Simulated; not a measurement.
# AsRu: a trial structure relaxed, part 2 of 2

Aim: relax AsRu from this start, AuCd (B19) type (Pmma, No. 51), and see where it ends.

DFT PBE, scalar-relativistic, plane waves, PAW. The steps go on from the part before.

## (4) The relaxation

Input file input.yaml:

```yaml
crystal:
  lattice:
    - [4.3835914569, 0.0, 0.0]
    - [0.0, 3.0312180757, 0.0]
    - [0.0, 0.0, 4.4059009136]
  atoms:
    - { symbol: As, position: [0.75, 0.0, 0.747093427] }
    - { symbol: As, position: [0.25, 0.0, 0.252906573] }
    - { symbol: Ru, position: [0.75, 0.5, 0.231533017] }
    - { symbol: Ru, position: [0.25, 0.5, 0.768466983] }
basis:
  ecutwfc: 420
kpoints:
  mp_grid: { grid: [10, 16, 10] }
hamiltonian:
  xc: pbe
scf:
  occupations: { method: gaussian, width: 0.1 }
output:
  forces: true
  stress: true
  eigenvalues: true
relax:
  adjacent_minimum: "off"
  f_tol: 0.01
  max_steps: 80
  cell: { stress_tol: 0.05 }
```

On the command line:

```console
> dft run input.yaml --threads 1 --pin off --max-ram 2560MiB --backend cpu --events-out ev --progress --plain --runs-dir out
```

Log:

```text
Warning: RAYON_NUM_THREADS=1 ignored (pool sized by the plan → 1); use --threads N
Engine: dft, x86_64-unknown-linux-gnu
Pseudopotentials: kind: paw
Pseudopotential: As, paw, valence charge 15, recommended cutoff 420 eV (normal), As.paw
Pseudopotential: Ru, paw, valence charge 16, recommended cutoff 420 eV (normal), Ru.paw
Functional definition: PBE
  parameter kappa = 0.804
  parameter beta = 0.06672455060314922
  exchange = pbe_x(kappa = kappa, mu = beta*pi^2/3)
  correlation = pbe_c(beta = beta)
Crystal: 4 atoms, lattice volume = 58.544 Å³
Basis set: ecut = 420 eV, 1155 PW (Γ), exchange–correlation on 60×48×60 points (8 copies of the dense FFT grid, shifted against one another)
Bands: 38, of which v1, the nominal top of the filled ones, is band 31 counted from 1 (30 counted from 0)
Symmetry: 8 space group operations
Space group: Pmma (ITA 51), of the structure as read, at distance tolerance 3.9e-5 Å
k-points: 324 of 1600
Non-local potential: As, projectors of the file, l = 0: 2, l = 1: 2, l = 2: 3, l = 3: 1
Non-local potential: Ru, projectors of the file, l = 0: 3, l = 1: 2, l = 2: 2, l = 3: 1
PAW form: soft (Blöchl's): semilocal exchange-correlation on the pseudo side does not see the compensation charge
PAW one-centre angular grid: As, 590 points (default); XC on 64 Gauss nodes
PAW one-centre angular grid: Ru, 590 points (default); XC on 64 Gauss nodes
Initial density: superposition of atomic densities (neutral atoms: chi_scale 0, normalization atom), corrected by the library's trained network
Initial wavefunctions: pseudopotential atomic-orbital guess
Functional: x = pbe(κ = 0.804, μ = 0.2195149727645171), c = pbe(β = 0.06672455060314922)
SCF iter   1: F=—  HF=-21469.556031 eV  |F-HF|=—  |Δ(HF+E_count)|=         —  Δρ=1.07e-2  dr2=1.04e-1  ethr=1.77e-3  ⟨swp⟩=5.2  Hψ=42618  notcnv=0  defer=19
preconditioner: auto → Kerker (q_TF=auto, 2.755 Å⁻¹)  [metal: Δε(μ)=0.002 eV  Ē_g=7.911 eV  σ=0.100 eV  W_gap=0.01  n_scr=18 (ndim 8)  ℏωp=24.7 eV  f_vac=0.000  D(μ)=3.44/eV (n_scr^D=38)]
SCF iter   2: F=—  HF=-21469.545176 eV  |F-HF|=—  |Δ(HF+E_count)|=   1.09e-2  Δρ=5.51e-3  dr2=3.01e-2  ethr=1.68e-4  ⟨swp⟩=1.0  Hψ=14904  notcnv=0  defer=23
SCF iter   3: F=—  HF=-21469.540431 eV  |F-HF|=—  |Δ(HF+E_count)|=   4.74e-3  Δρ=9.39e-4  dr2=7.49e-4  ethr=4.86e-5  ⟨swp⟩=2.0  Hψ=13793  notcnv=0  defer=23
SCF iter   4: F=—  HF=-21469.540291 eV  |F-HF|=—  |Δ(HF+E_count)|=   1.40e-4  Δρ=2.29e-4  dr2=2.64e-5  ethr=1.21e-6  ⟨swp⟩=2.0  Hψ=19724  notcnv=0  defer=23
SCF iter   5: F=—  HF=-21469.540241 eV  |F-HF|=—  |Δ(HF+E_count)|=   5.01e-5  Δρ=1.21e-4  dr2=6.00e-6  ethr=4.25e-8  ⟨swp⟩=2.0  Hψ=20765  notcnv=0  defer=23
SCF iter   6: F=—  HF=-21469.540215 eV  |F-HF|=—  |Δ(HF+E_count)|=   2.56e-5  Δρ=2.00e-5  dr2=1.10e-7  ethr=9.67e-9  ⟨swp⟩=2.5  Hψ=20945  notcnv=0  defer=23
SCF iter   7: F=-21469.540215 eV  HF=-21469.540215 eV  |F-HF|=1.55e-8  |Δ(HF+E_count)|=   2.14e-8  Δρ=7.41e-6  dr2=3.20e-8  ethr=1.61e-10  ⟨swp⟩=6.9  Hψ=44759  notcnv=0
SCF 1 converged in 7 iterations: F = -21469.540215 eV  dr2 = 3.20e-8
relax step   1: F+E_penalty+E_count = -21469.54021508 eV  Δ(F+E_penalty+E_count) = +0.000e0 eV  max|allowed force component| = 1.455e-2 eV/Å  Δτ_max = 0.0000 Å  P = -0.486 GPa  Ω = 58.544 Å³  (7 SCF iters, dr2 threshold 1.00e-7 eV, accepted)
Crystal: 4 atoms, lattice volume = 58.283 Å³
Basis set: ecut = 420 eV, 1151 PW (Γ), exchange–correlation on 60×48×60 points (8 copies of the dense FFT grid, shifted against one another)
Initial density: handed on by an earlier stage of this run
Initial wavefunctions: those handed on with the density
iter 1 solved again at ethr=3.74e-6 eV; its pass at ethr=3.10e-3 eV (dr2=2.32e-3 eV) is discarded
SCF iter   1: F=—  HF=-21469.541776 eV  |F-HF|=—  |Δ(HF+E_count)|=         —  Δρ=2.44e-3  dr2=1.75e-3  ethr=3.74e-6  ⟨swp⟩=2.0  Hψ=61179  notcnv=0
preconditioner: auto → Kerker (q_TF=auto, 2.757 Å⁻¹)  [metal: Δε(μ)=0.002 eV  Ē_g=7.941 eV  σ=0.100 eV  W_gap=0.01  n_scr=18 (ndim 8)  ℏωp=24.8 eV  f_vac=0.000  D(μ)=3.70/eV (n_scr^D=38)]
SCF iter   2: F=—  HF=-21469.541552 eV  |F-HF|=—  |Δ(HF+E_count)|=   2.24e-4  Δρ=1.38e-3  dr2=6.55e-4  ethr=2.82e-6  ⟨swp⟩=1.0  Hψ=12312  notcnv=0
SCF iter   3: F=—  HF=-21469.541398 eV  |F-HF|=—  |Δ(HF+E_count)|=   1.55e-4  Δρ=1.70e-4  dr2=2.27e-5  ethr=1.06e-6  ⟨swp⟩=2.0  Hψ=15325  notcnv=0
SCF iter   4: F=—  HF=-21469.541363 eV  |F-HF|=—  |Δ(HF+E_count)|=   3.50e-5  Δρ=6.15e-5  dr2=2.28e-6  ethr=3.67e-8  ⟨swp⟩=2.0  Hψ=19522  notcnv=0
iter 5 did not close the SCF: its close was put off for the readings that it lacked (scf_convergence_deferred on its scf_iter line)
SCF iter   5: F=-21469.541360 eV  HF=-21469.541360 eV  |F-HF|=4.40e-8  |Δ(HF+E_count)|=   2.12e-6  Δρ=2.75e-5  dr2=2.70e-7  ethr=3.68e-9  ⟨swp⟩=2.0  Hψ=19676  notcnv=0
SCF iter   6: F=-21469.541360 eV  HF=-21469.541360 eV  |F-HF|=5.89e-10  |Δ(HF+E_count)|=   1.04e-9  Δρ=4.70e-6  dr2=8.79e-9  ethr=4.35e-10  ⟨swp⟩=2.1  Hψ=43409  notcnv=0
SCF 2 converged in 6 iterations: F = -21469.541360 eV  dr2 = 8.79e-9
relax step   2: F+E_penalty+E_count = -21469.54136041 eV  Δ(F+E_penalty+E_count) = -1.145e-3 eV  max|allowed force component| = 8.294e-2 eV/Å  Δτ_max = 0.0043 Å  P = +0.428 GPa  Ω = 58.283 Å³  energy of the carried Pulay correction = +7.993e-5 eV  (6 SCF iters, dr2 threshold 4.00e-7 eV, accepted)
Crystal: 4 atoms, lattice volume = 58.394 Å³
iter 1 solved again at ethr=5.31e-7 eV; its pass at ethr=3.10e-3 eV (dr2=3.30e-4 eV) is discarded
SCF iter   1: F=—  HF=-21469.543005 eV  |F-HF|=—  |Δ(HF+E_count)|=         —  Δρ=9.81e-4  dr2=3.10e-4  ethr=5.31e-7  ⟨swp⟩=2.6  Hψ=53575  notcnv=0
preconditioner: auto → Kerker (q_TF=auto, 2.756 Å⁻¹)  [metal: Δε(μ)=0.006 eV  Ē_g=7.927 eV  σ=0.100 eV  W_gap=0.03  n_scr=18 (ndim 8)  ℏωp=24.8 eV  f_vac=0.000  D(μ)=3.74/eV (n_scr^D=38)]
SCF iter   2: F=—  HF=-21469.542932 eV  |F-HF|=—  |Δ(HF+E_count)|=   7.31e-5  Δρ=5.57e-4  dr2=1.18e-4  ethr=4.99e-7  ⟨swp⟩=1.0  Hψ=12312  notcnv=0
SCF iter   3: F=—  HF=-21469.542903 eV  |F-HF|=—  |Δ(HF+E_count)|=   2.88e-5  Δρ=7.84e-5  dr2=5.74e-6  ethr=1.90e-7  ⟨swp⟩=2.2  Hψ=15861  notcnv=0
SCF iter   4: F=—  HF=-21469.542901 eV  |F-HF|=—  |Δ(HF+E_count)|=   1.53e-6  Δρ=2.73e-5  dr2=5.22e-7  ethr=9.26e-9  ⟨swp⟩=2.0  Hψ=19552  notcnv=0
iter 5 did not close the SCF: its close was put off for the readings that it lacked (scf_convergence_deferred on its scf_iter line)
SCF iter   5: F=-21469.542901 eV  HF=-21469.542901 eV  |F-HF|=2.00e-8  |Δ(HF+E_count)|=   4.75e-7  Δρ=1.46e-5  dr2=7.67e-8  ethr=8.42e-10  ⟨swp⟩=2.0  Hψ=19717  notcnv=0
SCF iter   6: F=-21469.542901 eV  HF=-21469.542901 eV  |F-HF|=1.31e-9  |Δ(HF+E_count)|=   3.04e-9  Δρ=2.64e-6  dr2=3.98e-9  ethr=1.24e-10  ⟨swp⟩=2.0  Hψ=37315  notcnv=0
SCF 3 converged in 6 iterations: F = -21469.542901 eV  dr2 = 3.98e-9
relax step   3: F+E_penalty+E_count = -21469.54290074 eV  Δ(F+E_penalty+E_count) = -1.540e-3 eV  max|allowed force component| = 2.110e-2 eV/Å  Δτ_max = 0.0048 Å  P = +0.017 GPa  Ω = 58.394 Å³  energy of the carried Pulay correction = +4.596e-5 eV  (6 SCF iters, dr2 threshold 4.00e-7 eV, accepted)
Crystal: 4 atoms, lattice volume = 58.392 Å³
iter 1 solved again at ethr=1.67e-8 eV; its pass at ethr=3.10e-3 eV (dr2=1.04e-5 eV) is discarded
SCF iter   1: F=—  HF=-21469.542981 eV  |F-HF|=—  |Δ(HF+E_count)|=         —  Δρ=1.59e-4  dr2=1.02e-5  ethr=1.67e-8  ⟨swp⟩=2.0  Hψ=50449  notcnv=0
preconditioner: auto → Kerker (q_TF=auto, 2.756 Å⁻¹)  [metal: Δε(μ)=0.005 eV  Ē_g=7.927 eV  σ=0.100 eV  W_gap=0.03  n_scr=18 (ndim 8)  ℏωp=24.8 eV  f_vac=0.000  D(μ)=3.75/eV (n_scr^D=38)]
SCF iter   2: F=—  HF=-21469.542950 eV  |F-HF|=—  |Δ(HF+E_count)|=   3.08e-5  Δρ=9.01e-5  dr2=4.53e-6  ethr=1.64e-8  ⟨swp⟩=1.0  Hψ=12312  notcnv=0
SCF iter   3: F=—  HF=-21469.542949 eV  |F-HF|=—  |Δ(HF+E_count)|=   1.09e-6  Δρ=1.46e-5  dr2=2.60e-7  ethr=7.31e-9  ⟨swp⟩=2.0  Hψ=15504  notcnv=0
iter 4 did not close the SCF: its close was put off for the readings that it lacked (scf_convergence_deferred on its scf_iter line)
SCF iter   4: F=-21469.542949 eV  HF=-21469.542949 eV  |F-HF|=8.80e-10  |Δ(HF+E_count)|=   6.85e-8  Δρ=4.74e-6  dr2=5.13e-9  ethr=4.20e-10  ⟨swp⟩=2.0  Hψ=15810  notcnv=0
iter 5 did not close the SCF: its close was put off for the readings that it lacked (scf_convergence_deferred on its scf_iter line)
SCF iter   5: F=-21469.542949 eV  HF=-21469.542949 eV  |F-HF|=5.31e-10  |Δ(HF+E_count)|=  3.71e-10  Δρ=1.01e-6  dr2=5.94e-10  ethr=8.28e-12  ⟨swp⟩=2.0  Hψ=20556  notcnv=0
SCF iter   6: F=-21469.542949 eV  HF=-21469.542949 eV  |F-HF|=6.55e-11  |Δ(HF+E_count)|=  1.67e-10  Δρ=3.85e-7  dr2=6.34e-11  ethr=1.00e-12  ⟨swp⟩=1.1  Hψ=33410  notcnv=0
SCF 4 converged in 6 iterations: F = -21469.542949 eV  dr2 = 6.34e-11
relax step   4: F+E_penalty+E_count = -21469.54294916 eV  Δ(F+E_penalty+E_count) = -4.842e-5 eV  max|allowed force component| = 1.153e-2 eV/Å  Δτ_max = 0.0014 Å  P = +0.011 GPa  Ω = 58.392 Å³  energy of the carried Pulay correction = +4.661e-5 eV  (6 SCF iters, dr2 threshold 2.78e-8 eV, accepted)
Crystal: 4 atoms, lattice volume = 58.384 Å³
iter 1 solved again at ethr=2.19e-7 eV; its pass at ethr=3.10e-3 eV (dr2=1.36e-4 eV) is discarded
SCF iter   1: F=—  HF=-21469.543043 eV  |F-HF|=—  |Δ(HF+E_count)|=         —  Δρ=5.16e-4  dr2=1.17e-4  ethr=2.19e-7  ⟨swp⟩=2.0  Hψ=50602  notcnv=0
preconditioner: auto → Kerker (q_TF=auto, 2.756 Å⁻¹)  [metal: Δε(μ)=0.010 eV  Ē_g=7.928 eV  σ=0.100 eV  W_gap=0.06  n_scr=18 (ndim 8)  ℏωp=24.8 eV  f_vac=0.000  D(μ)=3.83/eV (n_scr^D=38)]
SCF iter   2: F=—  HF=-21469.543030 eV  |F-HF|=—  |Δ(HF+E_count)|=   1.32e-5  Δρ=2.93e-4  dr2=5.16e-5  ethr=1.89e-7  ⟨swp⟩=1.0  Hψ=12312  notcnv=0
SCF iter   3: F=—  HF=-21469.542990 eV  |F-HF|=—  |Δ(HF+E_count)|=   3.94e-5  Δρ=4.57e-5  dr2=2.59e-6  ethr=8.33e-8  ⟨swp⟩=2.0  Hψ=15614  notcnv=0
SCF iter   4: F=—  HF=-21469.542989 eV  |F-HF|=—  |Δ(HF+E_count)|=   9.07e-7  Δρ=1.42e-5  dr2=5.68e-8  ethr=4.17e-9  ⟨swp⟩=2.9  Hψ=21502  notcnv=0
SCF iter   5: F=—  HF=-21469.542989 eV  |F-HF|=—  |Δ(HF+E_count)|=   2.59e-8  Δρ=4.81e-6  dr2=9.38e-9  ethr=9.17e-11  ⟨swp⟩=2.0  Hψ=20688  notcnv=0
SCF iter   6: F=-21469.542989 eV  HF=-21469.542989 eV  |F-HF|=1.38e-9  |Δ(HF+E_count)|=   1.24e-8  Δρ=1.71e-6  dr2=1.88e-9  ethr=1.34e-11  ⟨swp⟩=4.0  Hψ=39946  notcnv=0
SCF 5 converged in 6 iterations: F = -21469.542989 eV  dr2 = 1.88e-9
relax step   5: F+E_penalty+E_count = -21469.54298918 eV  Δ(F+E_penalty+E_count) = -4.002e-5 eV  max|allowed force component| = 2.089e-3 eV/Å  Δτ_max = 0.0043 Å  P = -0.011 GPa  Ω = 58.384 Å³  energy of the carried Pulay correction = +4.898e-5 eV  (6 SCF iters, dr2 threshold 8.30e-9 eV, accepted)
Crystal: 4 atoms, lattice volume = 58.385 Å³
iter 1 solved again at ethr=1.10e-8 eV; its pass at ethr=3.10e-3 eV (dr2=6.85e-6 eV) is discarded
SCF iter   1: F=—  HF=-21469.543025 eV  |F-HF|=—  |Δ(HF+E_count)|=         —  Δρ=1.21e-4  dr2=5.61e-6  ethr=1.10e-8  ⟨swp⟩=2.2  Hψ=50552  notcnv=0
preconditioner: auto → Kerker (q_TF=auto, 2.756 Å⁻¹)  [metal: Δε(μ)=0.007 eV  Ē_g=7.928 eV  σ=0.100 eV  W_gap=0.04  n_scr=18 (ndim 8)  ℏωp=24.8 eV  f_vac=0.000  D(μ)=3.81/eV (n_scr^D=38)]
SCF iter   2: F=—  HF=-21469.542995 eV  |F-HF|=—  |Δ(HF+E_count)|=   2.92e-5  Δρ=6.81e-5  dr2=2.38e-6  ethr=9.05e-9  ⟨swp⟩=1.0  Hψ=12312  notcnv=0
SCF iter   3: F=—  HF=-21469.542995 eV  |F-HF|=—  |Δ(HF+E_count)|=   5.46e-7  Δρ=1.04e-5  dr2=1.28e-7  ethr=3.84e-9  ⟨swp⟩=2.0  Hψ=15248  notcnv=0
iter 4 did not close the SCF: its close was put off for the readings that it lacked (scf_convergence_deferred on its scf_iter line)
SCF iter   4: F=-21469.542995 eV  HF=-21469.542995 eV  |F-HF|=9.75e-10  |Δ(HF+E_count)|=   3.45e-8  Δρ=3.19e-6  dr2=2.85e-9  ethr=2.06e-10  ⟨swp⟩=2.0  Hψ=16087  notcnv=0
iter 5 did not close the SCF: its close was put off for the readings that it lacked (scf_convergence_deferred on its scf_iter line)
SCF iter   5: F=-21469.542995 eV  HF=-21469.542995 eV  |F-HF|=4.44e-10  |Δ(HF+E_count)|=  3.35e-10  Δρ=7.22e-7  dr2=3.23e-10  ethr=4.60e-12  ⟨swp⟩=2.0  Hψ=21405  notcnv=0
SCF iter   6: F=-21469.542995 eV  HF=-21469.542995 eV  |F-HF|=5.09e-11  |Δ(HF+E_count)|=  1.53e-10  Δρ=3.06e-7  dr2=4.59e-11  ethr=1.00e-12  ⟨swp⟩=1.9  Hψ=37807  notcnv=0
SCF 6 converged in 6 iterations: F = -21469.542995 eV  dr2 = 4.59e-11
relax step   6: F+E_penalty+E_count = -21469.54299482 eV  Δ(F+E_penalty+E_count) = -5.634e-6 eV  max|allowed force component| = 4.695e-4 eV/Å  Δτ_max = 0.0010 Å  P = -0.007 GPa  Ω = 58.385 Å³  energy of the carried Pulay correction = +4.848e-5 eV  (6 SCF iters, dr2 threshold 6.69e-9 eV, accepted)
Initial wavefunctions: pseudopotential atomic-orbital guess (no wavefunctions were taken with the density)
iter 1 solved again at ethr=1.77e-8 eV; its pass at ethr=3.10e-3 eV (dr2=1.10e-5 eV) is discarded
SCF iter   1: F=—  HF=-21469.542977 eV  |F-HF|=—  |Δ(HF+E_count)|=         —  Δρ=1.98e-5  dr2=3.63e-8  ethr=1.77e-8  ⟨swp⟩=3.0  Hψ=77041  notcnv=0
SCF iter   2: F=—  HF=-21469.542948 eV  |F-HF|=—  |Δ(HF+E_count)|=   2.84e-5  Δρ=9.21e-6  dr2=6.47e-9  ethr=5.85e-11  ⟨swp⟩=2.0  Hψ=22386  notcnv=0
SCF iter   3: F=—  HF=-21469.542948 eV  |F-HF|=—  |Δ(HF+E_count)|=   1.19e-8  Δρ=1.85e-6  dr2=3.90e-10  ethr=1.04e-11  ⟨swp⟩=2.0  Hψ=20930  notcnv=0
SCF iter   4: F=—  HF=-21469.542948 eV  |F-HF|=—  |Δ(HF+E_count)|=  6.66e-10  Δρ=4.72e-7  dr2=4.40e-11  ethr=1.00e-12  ⟨swp⟩=2.4  Hψ=20051  notcnv=0
iter 5 did not close the SCF: its close was put off for the readings that it lacked (scf_convergence_deferred on its scf_iter line)
SCF iter   5: F=-21469.542948 eV  HF=-21469.542948 eV  |F-HF|=3.64e-12  |Δ(HF+E_count)|=  1.09e-11  Δρ=1.04e-7  dr2=2.16e-12  ethr=1.00e-12  ⟨swp⟩=1.0  Hψ=12312  notcnv=0
iter 6 did not close the SCF: its close was put off for the readings that it lacked (scf_convergence_deferred on its scf_iter line)
SCF iter   6: F=-21469.542948 eV  HF=-21469.542948 eV  |F-HF|=0.00e0  |Δ(HF+E_count)|=  3.64e-12  Δρ=3.58e-8  dr2=4.42e-13  ethr=1.00e-12  ⟨swp⟩=1.0  Hψ=12312  notcnv=0
iter 7 did not close the SCF: its close was put off for the readings that it lacked (scf_convergence_deferred on its scf_iter line)
SCF iter   7: F=-21469.542948 eV  HF=-21469.542948 eV  |F-HF|=0.00e0  |Δ(HF+E_count)|=    0.00e0  Δρ=8.35e-9  dr2=3.18e-14  ethr=1.00e-12  ⟨swp⟩=1.0  Hψ=12312  notcnv=0
iter 8 did not close the SCF: its close was put off for the readings that it lacked (scf_convergence_deferred on its scf_iter line)
SCF iter   8: F=-21469.542948 eV  HF=-21469.542948 eV  |F-HF|=0.00e0  |Δ(HF+E_count)|=    0.00e0  Δρ=1.49e-9  dr2=1.06e-15  ethr=1.00e-12  ⟨swp⟩=1.0  Hψ=12312  notcnv=0
SCF iter   9: F=-21469.542948 eV  HF=-21469.542948 eV  |F-HF|=3.64e-12  |Δ(HF+E_count)|=  3.64e-12  Δρ=4.10e-10  dr2=6.43e-17  ethr=1.00e-12  ⟨swp⟩=1.8  Hψ=26350  notcnv=0
SCF 7 converged in 9 iterations: F = -21469.542948 eV  dr2 = 6.43e-17
relax step   7: F+E_penalty+E_count = -21469.54294826 eV  Δ(F+E_penalty+E_count) = +4.656e-5 eV  max|allowed force component| = 4.634e-4 eV/Å  Δτ_max = 0.0000 Å  P = -0.006 GPa  Ω = 58.385 Å³  stress off target by 8.15e-3 GPa  SCF on the basis re-selected at this cell (its energy is not comparable with the rows above)  (9 SCF iters)
basis re-selected at this cell: Δ(F+E_penalty+E_count) = +4.656e-5 eV, ΔP = +0.001 GPa vs the last step (what re-selecting the basis moved, of the pressure what is left beyond the Pulay correction that the steps carried, after the strain that the cell walked since its last selection, with what the two solves' SCF thresholds leave and, on support functions, any second-order correction that the steps lacked; it is no measure of the basis error at this ecutwfc). This SCF's stress stands 8.15e-3 GPa from its target on what of the cell is left free (relax.cell.stress_tol is 5.00e-2 GPa) and its largest allowed force component is 4.63e-4 eV/Å (relax.f_tol is 1.00e-2 eV/Å): within both
SCF converged after 9 iterations
Free energy (F): -21469.542948 eV
Harris-Foulkes:  -21469.542948 eV  (|F-HF|=3.64e-12)
Internal energy: -21469.523888 eV  (E = F + TS)
E sigma→0 (E₀):  -21469.533418 eV
Entropy (-TS):   -0.019060 eV (-4.765 meV/atom)
Fermi energy:    19.812841 eV
--- Per-component energies (eV) ---
  E_band       = -431.860648
  E_kinetic    = 1241.706023
  E_local      = -5097.677111  (includes V_loc(G=0)·N_el)
  E_nonlocal   = -647.717876
  E_hartree    = 2348.458379
  E_xc         = -541.216011
  E_vxc        = -639.413533  (∫ρ·V_xc dr)
  E_paw        = -10596.120631  (= ΣΔE_a)
  E_vpaw       = 14.325424  (= ΣTr[D̂ρ^β])
  E_aug_tail   = -0.000332  (compensation charges beyond the density's cutoff)
  E_ewald      = -8176.956329
  E_smearing   = -0.019060  (= −TS)
  E_closure    = 0.000000  (closes the sum)
  Σ components = -21469.542948   (vs F -21469.542948, Δ=0.00e0)
--- Forces (eV/Å), atoms counted from 1 ---
  atom   1  As    -0.00000000     0.00000000     0.00046343
  atom   2  As     0.00000000    -0.00000000    -0.00046343
  atom   3  Ru     0.00000000    -0.00000000    -0.00012334
  atom   4  Ru    -0.00000000     0.00000000     0.00012334
  max |Σ_I F_I| component: 0.00e0 eV/Å
--- Stress (GPa, compression-positive) ---
       -0.005127       0.000000      -0.000000
        0.000000      -0.008154       0.000000
       -0.000000       0.000000      -0.006054
  P = ⅓ Tr σ = -0.0064 GPa (-0.064 kbar)
--- Band table (eV; the first three rows and the last of 324) ---
  k-point 0: bands = ["-53.0795", "-53.0576", "-23.1858", "-23.1711", "-23.0596", "-23.0463", "-23.0375", "-23.0320", "-16.6772", "-16.6676", "-16.6652", "-16.6594", "-16.6579", "-16.6539", "-16.6524", "-16.6469", "-16.6446", "-16.6277", "4.9812", "8.0265", "14.4155", "14.5366", "15.5211", "15.5217", "15.8628", "17.6715", "17.6883", "18.7733", "18.7807", "18.8066", "19.4242", "19.8251", "20.1570", "20.3119", "20.5228", "22.7455", "23.3452", "25.3986"]
  k-point 1: bands = ["-53.0790", "-53.0580", "-23.1830", "-23.1686", "-23.0591", "-23.0492", "-23.0410", "-23.0327", "-16.6768", "-16.6666", "-16.6653", "-16.6590", "-16.6575", "-16.6537", "-16.6523", "-16.6470", "-16.6447", "-16.6287", "5.0557", "7.9819", "14.1627", "14.5588", "15.4946", "15.5094", "16.0988", "17.6324", "17.6948", "18.3734", "18.5256", "18.7781", "19.4167", "19.9454", "20.2868", "20.5000", "20.6700", "22.8787", "23.4474", "25.8041"]
  k-point 2: bands = ["-53.0778", "-53.0592", "-23.1751", "-23.1611", "-23.0576", "-23.0572", "-23.0510", "-23.0345", "-16.6758", "-16.6657", "-16.6637", "-16.6579", "-16.6563", "-16.6532", "-16.6521", "-16.6475", "-16.6451", "-16.6314", "5.2746", "7.8287", "13.7748", "14.6235", "15.4178", "15.4772", "16.4328", "17.4989", "17.6085", "17.7624", "18.0858", "18.6969", "19.3968", "20.1288", "20.4406", "20.5274", "21.4052", "23.2142", "23.8432", "26.7728"]
  k-point 323: bands = ["-53.0567", "-53.0567", "-23.2078", "-23.2078", "-23.1771", "-23.1771", "-23.0127", "-23.0127", "-16.6668", "-16.6668", "-16.6570", "-16.6570", "-16.6564", "-16.6564", "-16.6512", "-16.6512", "-16.6312", "-16.6312", "8.1370", "8.1370", "14.4547", "14.4547", "14.5750", "14.5750", "15.9359", "15.9359", "17.5843", "17.5843", "17.6225", "17.6225", "19.8795", "19.8795", "20.0024", "20.0024", "22.5199", "22.5199", "23.4829", "23.4829"]
--- Relaxed structure (6 steps of the walk, 6 accepted, 1 SCFs on fresh bases) ---
  F+E_penalty+E_count = -21469.54294826 eV   max|allowed force component| = 4.634e-4 eV/Å   (the final SCF, on the basis selected at the relaxed cell)
  cell:  # Å, volume = 58.3854 Å³
    - [4.354282158721392, 0.0, 0.0]
    - [0.0, 3.0525210815835484, 0.0]
    - [0.0, 0.0, 4.392676386641648]
  atoms:
    - { symbol: As, position: [0.7500000000000001, 0.0, 0.7469558463953545] }
    - { symbol: As, position: [0.25, 0.0, 0.2530441536046455] }
    - { symbol: Ru, position: [0.7500000000000001, 0.5000000000000001, 0.23288956773246125] }
    - { symbol: Ru, position: [0.25, 0.5000000000000001, 0.7671104322675387] }
```

It took 3 min on 1 thread of AMD EPYC 7R43 (Zen 3), shared host; peak memory 0.8 GiB.

Step by step:

```csv
step,E - E(step 1) (eV/cell),largest force component (eV/Å),pressure (GPa),volume (Å³)
1,0.0000,0.0146,-0.49,58.54
2,-0.0011,0.0829,0.43,58.28
3,-0.0027,0.0211,0.02,58.39
4,-0.0027,0.0115,0.01,58.39
5,-0.0028,0.0021,-0.01,58.38
6,-0.0028,0.0005,-0.01,58.39
7,-0.0027,0.0005,-0.01,58.39
```

Step 1 is the start. Step 7 repeats the geometry before it on a plane-wave basis chosen anew for that cell, so its energy need not be comparable with the rows above.

|  | before | after | change |
| --- | --- | --- | --- |
| a (Å) | 4.384 | 4.354 | -0.7 % |
| b (Å) | 3.031 | 3.053 | +0.7 % |
| c (Å) | 4.406 | 4.393 | -0.3 % |
| volume (Å³/atom) | 14.64 | 14.60 | -0.3 % |
| shortest distance (Å) | 2.618 | 2.624 | +0.2 % |
| space group (0.01 Å) | Pmma | Pmma | same |

The run keeps the 8 symmetry operations of the start, so it could not have lowered the symmetry.

## (5) Results

What follows sums up all 2 parts. Changes of volume or cell count from the first structure of part 1.

Formation energies count from the elements, computed with the same settings in runs not shown here.

```
                          quantity                                                                      value
                              cell  a = 4.354 Å, b = 3.053 Å, c = 4.393 Å, α = 90.00°, β = 90.00°, γ = 90.00°
                       space group                                                              Pmma (No. 51)
                            volume                                                              14.60 Å³/atom
                   gap on the mesh                                                               none (metal)
formation energy from the elements                                                             +0.030 eV/atom
```

The space group stayed Pmma, and from the first guess the volume went from 15.29 to 14.60 Å³/atom. The formation energy of +0.03 eV/atom is positive, so the elements lie lower than this structure; another structure of the compound can lie lower.
